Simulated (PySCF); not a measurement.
# C3H3Br: NMR shieldings, spin-spin couplings, relativistic core levels, part 2 of 2

PySCF 2.14.0. Atoms count from 0. The steps go on from the part before.

## Step 8: NMR shieldings: PBE0/pcJ-1 Br:dyall-v2z, spin-free

The job: settings as JSON, then the geometry in Å.

```
{"job": {"kind": "hnmr", "xc": "PBE0", "basis": {"default": "pcJ-1", "Br": "dyall-v2z"}, "rel": "sf"}, "charge": 0, "multiplicity": 1}
C     -1.359677     0.007783     0.205580
C     -0.064048    -0.077344     0.054194
C      1.228669    -0.168487    -0.098448
Br     2.230270     1.076400    -1.108313
H     -2.045004    -0.478250    -0.497575
H     -1.799148     0.566840     1.039021
H      1.832724    -0.964161     0.344427
```

Level: PBE0/pcJ-1 Br:dyall-v2z GIAO NMR shielding, spin-free X2C, Gaussian nuclei, gas phase.

Output:

```text
spin-free SCF
coarse grid: 30288 points
cycle   1  E = -2721.9564854338  dE =  3.298e-01  |g| = 3.006e-01  |ddm| = 2.487e+00
cycle   2  E = -2721.9533017329  dE =  3.184e-03  |g| = 2.578e-01  |ddm| = 5.209e-01
cycle   3  E = -2721.9660819918  dE = -1.278e-02  |g| = 1.274e-01  |ddm| = 3.248e-01
cycle   4  E = -2721.9702378835  dE = -4.156e-03  |g| = 2.738e-02  |ddm| = 1.180e-01
cycle   5  E = -2721.9704198648  dE = -1.820e-04  |g| = 8.134e-03  |ddm| = 2.808e-02
cycle   6  E = -2721.9704362585  dE = -1.639e-05  |g| = 2.715e-03  |ddm| = 1.158e-02
cycle   7  E = -2721.9704375895  dE = -1.331e-06  |g| = 5.913e-04  |ddm| = 2.030e-03
final grid: 62816 points
cycle   8  E = -2721.9705872133  dE =  4.105e-08  |g| = 1.021e-03  |ddm| = 1.154e-03
cycle   9  E = -2721.9705868761  dE =  3.373e-07  |g| = 1.447e-03  |ddm| = 1.539e-03
cycle  10  E = -2721.9705873905  dE = -5.144e-07  |g| = 1.872e-04  |ddm| = 1.057e-03
cycle  11  E = -2721.9705873965  dE = -5.974e-09  |g| = 1.042e-04  |ddm| = 2.704e-04
cycle  12  E = -2721.9705873994  dE = -2.910e-09  |g| = 2.211e-05  |ddm| = 1.287e-04
converged SCF energy = -2721.9705873994
check of the scalar solution
cycle   1  E = -2721.9705873994  dE = -2.722e+03  |FDS-SDF| = 2.211e-05
cycle   2  E = -2721.9705873993  dE =  7.185e-11  |FDS-SDF| = 2.750e-05
converged, E = -2721.9705873993

Field gradients (au) and densities at the nuclei (bohr^-3)
atom        Vxx        Vyy        Vzz        centre      nuclear mean
  0 C     -0.0830    -0.1117     0.1948        125.829        125.827
  1 C      0.1811     0.1977    -0.3787        126.137        126.135
  2 C     -0.0565    -0.2361     0.2927        125.819        125.817
  3 Br    -4.0085    -4.5692     8.5777      40814.034      40754.281
  4 H     -0.1381    -0.1563     0.2944          0.462          0.462
  5 H     -0.1381    -0.1563     0.2944          0.462          0.462
  6 H     -0.1318    -0.1634     0.2952          0.461          0.461
without picture change
  3 Br                           8.8708                     66241.530

Core orbital energies (eV)
atom   shell        mean    spread
  3 Br 1s       -13364.945   0.000
  3 Br 2s        -1754.126   0.000
  3 Br 3s         -247.110   0.000
  3 Br 4s          -22.620   0.000
  3 Br 2p        -1545.883   0.112
  3 Br 3p         -180.730   0.382
  3 Br 3d          -70.819   0.420

Shielding tensors (ppm)
atom      isotropic    diamagn.    paramagn.     s11        s22        s33       span
  0 C        96.03      257.32     -161.29       6.33     113.73     168.01     161.68
  1 C       -40.77      256.52     -297.29     -64.04     -55.49      -2.77      61.26
  2 C        86.77      251.75     -164.99      17.07      98.21     145.02     127.95
  3 Br     2154.58     3136.90     -982.32    1795.11    1808.34    2860.29    1065.17
  4 H        25.92       29.00       -3.08      24.09      24.39      29.29       5.20
  5 H        25.93       29.02       -3.09      24.10      24.38      29.30       5.20
  6 H        25.32       28.41       -3.09      20.23      24.40      31.33      11.10
```

It took 29 s on 1 thread of Intel Xeon Platinum 8488C, shared host; peak memory 0.9 GiB.

## Step 9: Spin-spin couplings: PBE0/pcJ-1 Br:dyall-v2z, spin-free

Settings changed since step 8:

```diff
@@ -1,2 +1,2 @@
-{"job": {"kind": "hnmr", "xc": "PBE0", "basis": {"default": "pcJ-1", "Br": "dyall-v2z"}, "rel": "sf"}, "charge": 0, "multiplicity": 1}
+{"job": {"kind": "hj", "xc": "PBE0", "basis": {"default": "pcJ-1", "Br": "dyall-v2z"}, "rel": "sf", "atoms": [3]}, "charge": 0, "multiplicity": 1}
 C     -1.359677     0.007783     0.205580
```

Method: PBE0/pcJ-1 Br:dyall-v2z indirect spin-spin coupling, X2C without spin-orbit coupling, Gaussian nuclei, gas phase.

Output:

```text
spin-free SCF
coarse grid: 30288 points
cycle   1  E = -2721.9564854338  dE =  3.298e-01  |g| = 3.006e-01  |ddm| = 2.487e+00
cycle   2  E = -2721.9533017329  dE =  3.184e-03  |g| = 2.578e-01  |ddm| = 5.209e-01
cycle   3  E = -2721.9660819918  dE = -1.278e-02  |g| = 1.274e-01  |ddm| = 3.248e-01
cycle   4  E = -2721.9702378835  dE = -4.156e-03  |g| = 2.738e-02  |ddm| = 1.180e-01
cycle   5  E = -2721.9704198648  dE = -1.820e-04  |g| = 8.134e-03  |ddm| = 2.808e-02
cycle   6  E = -2721.9704362585  dE = -1.639e-05  |g| = 2.715e-03  |ddm| = 1.158e-02
cycle   7  E = -2721.9704375895  dE = -1.331e-06  |g| = 5.913e-04  |ddm| = 2.030e-03
final grid: 62816 points
cycle   8  E = -2721.9705872133  dE =  4.105e-08  |g| = 1.021e-03  |ddm| = 1.154e-03
cycle   9  E = -2721.9705868761  dE =  3.373e-07  |g| = 1.447e-03  |ddm| = 1.539e-03
cycle  10  E = -2721.9705873905  dE = -5.144e-07  |g| = 1.872e-04  |ddm| = 1.057e-03
cycle  11  E = -2721.9705873965  dE = -5.974e-09  |g| = 1.042e-04  |ddm| = 2.704e-04
cycle  12  E = -2721.9705873994  dE = -2.910e-09  |g| = 2.211e-05  |ddm| = 1.287e-04
converged SCF energy = -2721.9705873994
two-component SCF
cycle   1  E = -2721.9705873996  dE = -2.722e+03  |FDS-SDF| = 2.211e-05
cycle   2  E = -2721.9705873996  dE =  7.458e-11  |FDS-SDF| = 2.750e-05
converged, E = -2721.9705873996

Indirect spin-spin couplings
  i        j     bonds      J/Hz   K/1e19 T2/J   anisotropy/Hz
  3  79Br   0  13C    3        6.33        8.33        31.3
  3  79Br   1  13C    2       -0.71       -0.94       -87.7
  3  79Br   2  13C    1     -190.46     -250.76       200.1
  3  79Br   4   1H    4       -3.23       -1.07       -30.5
  3  79Br   5   1H    4       -3.22       -1.07       -30.4
  3  79Br   6   1H    2       42.35       14.02       -40.9
```

It took 54 s on 1 thread of Intel Xeon Platinum 8488C, shared host; peak memory 0.76 GiB.

## Step 10: Relativistic core levels: PBE0/pcJ-1 Br:dyall-v2z, spin-free

The job: settings as JSON, then the geometry in Å.

```
{"job": {"kind": "hxps", "xc": "PBE0", "basis": {"default": "pcJ-1", "Br": "dyall-v2z"}, "rel": "sf", "holes": [[3, "3d"]]}, "charge": 0, "multiplicity": 1}
C     -1.359677     0.007783     0.205580
C     -0.064048    -0.077344     0.054194
C      1.228669    -0.168487    -0.098448
Br     2.230270     1.076400    -1.108313
H     -2.045004    -0.478250    -0.497575
H     -1.799148     0.566840     1.039021
H      1.832724    -0.964161     0.344427
```

Level: PBE0/pcJ-1 Br:dyall-v2z core ionisation, delta-SCF with one localised hole, spin-free X2C, Gaussian nuclei, gas phase.

Output:

```text
spin-free SCF
coarse grid: 30288 points
cycle   1  E = -2721.9564854338  dE =  3.298e-01  |g| = 3.006e-01  |ddm| = 2.487e+00
cycle   2  E = -2721.9533017329  dE =  3.184e-03  |g| = 2.578e-01  |ddm| = 5.209e-01
cycle   3  E = -2721.9660819918  dE = -1.278e-02  |g| = 1.274e-01  |ddm| = 3.248e-01
cycle   4  E = -2721.9702378835  dE = -4.156e-03  |g| = 2.738e-02  |ddm| = 1.180e-01
cycle   5  E = -2721.9704198648  dE = -1.820e-04  |g| = 8.134e-03  |ddm| = 2.808e-02
cycle   6  E = -2721.9704362585  dE = -1.639e-05  |g| = 2.715e-03  |ddm| = 1.158e-02
cycle   7  E = -2721.9704375895  dE = -1.331e-06  |g| = 5.913e-04  |ddm| = 2.030e-03
final grid: 62816 points
cycle   8  E = -2721.9705872133  dE =  4.105e-08  |g| = 1.021e-03  |ddm| = 1.154e-03
cycle   9  E = -2721.9705868761  dE =  3.373e-07  |g| = 1.447e-03  |ddm| = 1.539e-03
cycle  10  E = -2721.9705873905  dE = -5.144e-07  |g| = 1.872e-04  |ddm| = 1.057e-03
cycle  11  E = -2721.9705873965  dE = -5.974e-09  |g| = 1.042e-04  |ddm| = 2.704e-04
cycle  12  E = -2721.9705873994  dE = -2.910e-09  |g| = 2.211e-05  |ddm| = 1.287e-04
converged SCF energy = -2721.9705873994
two-component SCF
cycle   1  E = -2721.9705873996  dE = -2.722e+03  |FDS-SDF| = 2.211e-05
cycle   2  E = -2721.9705873996  dE =  7.458e-11  |FDS-SDF| = 2.750e-05
converged, E = -2721.9705873996

Field gradients (au) and densities at the nuclei (bohr^-3)
atom        Vxx        Vyy        Vzz        centre      nuclear mean
  0 C     -0.0830    -0.1117     0.1948        125.829        125.827
  1 C      0.1811     0.1977    -0.3787        126.137        126.135
  2 C     -0.0565    -0.2361     0.2927        125.819        125.817
  3 Br    -4.0085    -4.5692     8.5777      40814.034      40754.281
  4 H     -0.1381    -0.1563     0.2944          0.462          0.462
  5 H     -0.1381    -0.1563     0.2944          0.462          0.462
  6 H     -0.1318    -0.1634     0.2952          0.461          0.461
without picture change
  3 Br                           8.8708                     66241.530

Core orbital energies (eV)
atom   shell        mean    spread
  3 Br 1s       -13364.945   0.000
  3 Br 2s        -1754.126   0.000
  3 Br 3s         -247.110   0.000
  3 Br 4s          -22.620   0.000
  3 Br 2p1/2     -1545.957   0.000
  3 Br 2p3/2     -1545.846   0.003
  3 Br 3p1/2      -180.982   0.000
  3 Br 3p3/2      -180.604   0.009
  3 Br 3d3/2       -70.978   0.109
  3 Br 3d5/2       -70.714   0.305

hole in 3d5/2 of atom 3
cycle   1  E = -2718.8018120869  dE = -2.719e+03  |FDS-SDF| = 2.210e+00
cycle   2  E = -2718.8784592239  dE = -7.665e-02  |FDS-SDF| = 2.232e+00
cycle   3  E = -2719.1631877945  dE = -2.847e-01  |FDS-SDF| = 1.989e-01
cycle   4  E = -2719.1647784231  dE = -1.591e-03  |FDS-SDF| = 1.581e-01
cycle   5  E = -2719.1711548160  dE = -6.376e-03  |FDS-SDF| = 1.523e-02
cycle   6  E = -2719.1712120395  dE = -5.722e-05  |FDS-SDF| = 6.492e-03
cycle   7  E = -2719.1712251215  dE = -1.308e-05  |FDS-SDF| = 2.079e-03
cycle   8  E = -2719.1712266689  dE = -1.547e-06  |FDS-SDF| = 8.621e-04
cycle   9  E = -2719.1712271770  dE = -5.081e-07  |FDS-SDF| = 3.138e-04
cycle  10  E = -2719.1712273022  dE = -1.252e-07  |FDS-SDF| = 1.612e-04
cycle  11  E = -2719.1712273826  dE = -8.036e-08  |FDS-SDF| = 9.635e-05
converged, E = -2719.1712273826

Core binding energies (eV)
atom   line    delta-SCF   -orbital   splitting
  3 Br 3d         76.077      70.82         -
```

Run time: 36 s. Hardware: 1 thread of Intel Xeon Platinum 8488C, shared host; peak memory 0.9 GiB.

## Step 11: Relativistic core levels: PBE0/pcJ-1 Br:dyall-v2z, non-relativistic

The job: settings as JSON, then the geometry in Å.

```
{"job": {"kind": "hxps", "xc": "PBE0", "basis": {"default": "pcJ-1", "Br": "dyall-v2z"}, "rel": "nr", "holes": [[3, "3d"]]}, "charge": 0, "multiplicity": 1}
C     -1.359677     0.007783     0.205580
C     -0.064048    -0.077344     0.054194
C      1.228669    -0.168487    -0.098448
Br     2.230270     1.076400    -1.108313
H     -2.045004    -0.478250    -0.497575
H     -1.799148     0.566840     1.039021
H      1.832724    -0.964161     0.344427
```

Method: PBE0/pcJ-1 Br:dyall-v2z core ionisation, delta-SCF with one localised hole, non-relativistic, Gaussian nuclei, gas phase.

Output:

```text
non-relativistic SCF
coarse grid: 30288 points
cycle   1  E = -2689.7385256956  dE = -2.098e+01  |g| = 2.220e+00  |ddm| = 2.565e+00
cycle   2  E = -2689.7377496736  dE =  7.760e-04  |g| = 9.170e-01  |ddm| = 5.245e-01
cycle   3  E = -2689.7513231369  dE = -1.357e-02  |g| = 4.847e-01  |ddm| = 5.403e-01
cycle   4  E = -2689.7734707435  dE = -2.215e-02  |g| = 1.462e-01  |ddm| = 3.768e-01
cycle   5  E = -2689.7791278130  dE = -5.657e-03  |g| = 2.190e-02  |ddm| = 1.257e-01
cycle   6  E = -2689.7791991304  dE = -7.132e-05  |g| = 7.232e-03  |ddm| = 3.094e-02
cycle   7  E = -2689.7792131253  dE = -1.399e-05  |g| = 2.132e-03  |ddm| = 9.823e-03
cycle   8  E = -2689.7792141723  dE = -1.047e-06  |g| = 4.735e-04  |ddm| = 1.940e-03
final grid: 62816 points
cycle   9  E = -2689.7792131549  dE =  5.230e-08  |g| = 6.742e-04  |ddm| = 1.204e-03
cycle  10  E = -2689.7792129898  dE =  1.651e-07  |g| = 1.056e-03  |ddm| = 1.257e-03
cycle  11  E = -2689.7792132684  dE = -2.786e-07  |g| = 1.051e-04  |ddm| = 7.382e-04
cycle  12  E = -2689.7792132713  dE = -2.935e-09  |g| = 1.919e-05  |ddm| = 1.306e-04
converged SCF energy = -2689.7792132713
two-component SCF
cycle   1  E = -2689.7792132713  dE = -2.690e+03  |FDS-SDF| = 1.919e-05
cycle   2  E = -2689.7792132713  dE =  3.365e-11  |FDS-SDF| = 2.336e-05
converged, E = -2689.7792132713

Field gradients (au) and densities at the nuclei (bohr^-3)
atom        Vxx        Vyy        Vzz        centre      nuclear mean
  0 C     -0.0831    -0.1118     0.1948        125.257        125.254
  1 C      0.1836     0.1958    -0.3794        125.564        125.562
  2 C     -0.0575    -0.2354     0.2930        125.244        125.242
  3 Br    -3.7529    -4.2818     8.0347      29275.655      29251.828
  4 H     -0.1382    -0.1564     0.2945          0.462          0.462
  5 H     -0.1382    -0.1564     0.2945          0.462          0.462
  6 H     -0.1316    -0.1636     0.2952          0.461          0.461

Core orbital energies (eV)
atom   shell        mean    spread
  3 Br 1s       -13148.424   0.000
  3 Br 2s        -1703.919   0.000
  3 Br 3s         -238.740   0.000
  3 Br 4s          -22.007   0.000
  3 Br 2p1/2     -1534.450   0.000
  3 Br 2p3/2     -1534.341   0.003
  3 Br 3p1/2      -179.221   0.000
  3 Br 3p3/2      -178.847   0.009
  3 Br 3d3/2       -72.649   0.106
  3 Br 3d5/2       -72.391   0.298

hole in 3d5/2 of atom 3
cycle   1  E = -2686.5469406093  dE = -2.687e+03  |FDS-SDF| = 2.213e+00
cycle   2  E = -2686.6281653424  dE = -8.122e-02  |FDS-SDF| = 2.208e+00
cycle   3  E = -2686.9082079564  dE = -2.800e-01  |FDS-SDF| = 1.964e-01
cycle   4  E = -2686.9098213729  dE = -1.613e-03  |FDS-SDF| = 1.565e-01
cycle   5  E = -2686.9160676489  dE = -6.246e-03  |FDS-SDF| = 1.519e-02
cycle   6  E = -2686.9161249059  dE = -5.726e-05  |FDS-SDF| = 6.442e-03
cycle   7  E = -2686.9161378373  dE = -1.293e-05  |FDS-SDF| = 2.090e-03
cycle   8  E = -2686.9161393734  dE = -1.536e-06  |FDS-SDF| = 8.426e-04
cycle   9  E = -2686.9161398662  dE = -4.929e-07  |FDS-SDF| = 3.033e-04
cycle  10  E = -2686.9161399817  dE = -1.154e-07  |FDS-SDF| = 1.554e-04
cycle  11  E = -2686.9161400548  dE = -7.311e-08  |FDS-SDF| = 9.385e-05
converged, E = -2686.9161400548

Core binding energies (eV)
atom   line    delta-SCF   -orbital   splitting
  3 Br 3d         77.813      72.50         -
```

Run time: 33 s. Hardware: 1 thread of Intel Xeon Platinum 8488C, shared host; peak memory 0.82 GiB.

## Step 12: Shieldings side by side

```
                                              run     Br3     C2     C1    C0    H4    H5    H6  time
      step 3, PBE0/pcJ-1 Br:dyall-v2z, spin–orbit  2476.6  105.4  -39.0  96.8  26.3  26.3  25.4  85 s
step 6, PBE0/pcJ-1 Br:dyall-v2z, non-relativistic  2166.6   88.6  -41.1  96.2  25.9  25.9  25.4  24 s
       step 8, PBE0/pcJ-1 Br:dyall-v2z, spin-free  2154.6   86.8  -40.8  96.0  25.9  25.9  25.3  29 s
```

## Step 13: Summary of results

What follows sums up all 2 parts.

| quantity | value |
| --- | --- |
| point group | Cs |
| rotational constants (main isotopes) | 28.56, 1.99, 1.89 GHz |
| energy from spin-orbit coupling (step 3, PBE0/pcJ-1 Br:dyall-v2z, spin–orbit) | -0.0781 Eh |
| shieldings (step 3, PBE0/pcJ-1 Br:dyall-v2z, spin–orbit) | C0 96.8, C1 -39.0, C2 105.4, Br3 2476.6 ppm |
| surface potential, least and greatest | -0.57 V and 1.22 V |
| energy from spin-orbit coupling (step 4, PBE0/pcJ-1 Br:dyall-v2z, spin–orbit) | -0.0781 Eh |
| largest reduced coupling (step 4, PBE0/pcJ-1 Br:dyall-v2z, spin–orbit) | Br3–C2: J = -170.4 Hz, K = -224·10¹⁹ T²/J |
| Br3 3d5/2 binding energy (step 5, PBE0/pcJ-1 Br:dyall-v2z, spin–orbit) | 75.9 eV, 3d3/2 77.0 eV |
| energy from spin-orbit coupling (step 5, PBE0/pcJ-1 Br:dyall-v2z, spin–orbit) | -0.0781 Eh |
| shieldings (step 6, PBE0/pcJ-1 Br:dyall-v2z, non-relativistic) | C0 96.2, C1 -41.1, C2 88.6, Br3 2166.6 ppm |
| largest reduced coupling (step 7, PBE0/pcJ-1 Br:dyall-v2z, non-relativistic) | Br3–C2: J = -161.1 Hz, K = -212·10¹⁹ T²/J |
| shieldings (step 8, PBE0/pcJ-1 Br:dyall-v2z, spin-free) | C0 96.0, C1 -40.8, C2 86.8, Br3 2154.6 ppm |
| largest reduced coupling (step 9, PBE0/pcJ-1 Br:dyall-v2z, spin-free) | Br3–C2: J = -190.5 Hz, K = -251·10¹⁹ T²/J |
| Br3 3d binding energy (step 10, PBE0/pcJ-1 Br:dyall-v2z, spin-free) | 76.1 eV |
| Br3 3d binding energy (step 11, PBE0/pcJ-1 Br:dyall-v2z, non-relativistic) | 77.8 eV |

In words: The optimisation took 6 steps and gained 0.130 eV; among the close pairs (by a distance rule), C2–Br3 changed most, from 1.954 to 1.890 Å. No frequency check was run at this level, so the end point may be a saddle. In step 3, Br3 has the widest tensor, 881 ppm. At PBE0/dyall-v2z+pcJ-1, counted by nearest atom on the grid, the HOMO lies on Br3 47 %; C1 24 %, the LUMO on Br3 27 %; C0, C1 about 22 % each. Br3 moves most between the runs, by 322 ppm; the labels say what changes from run to run.
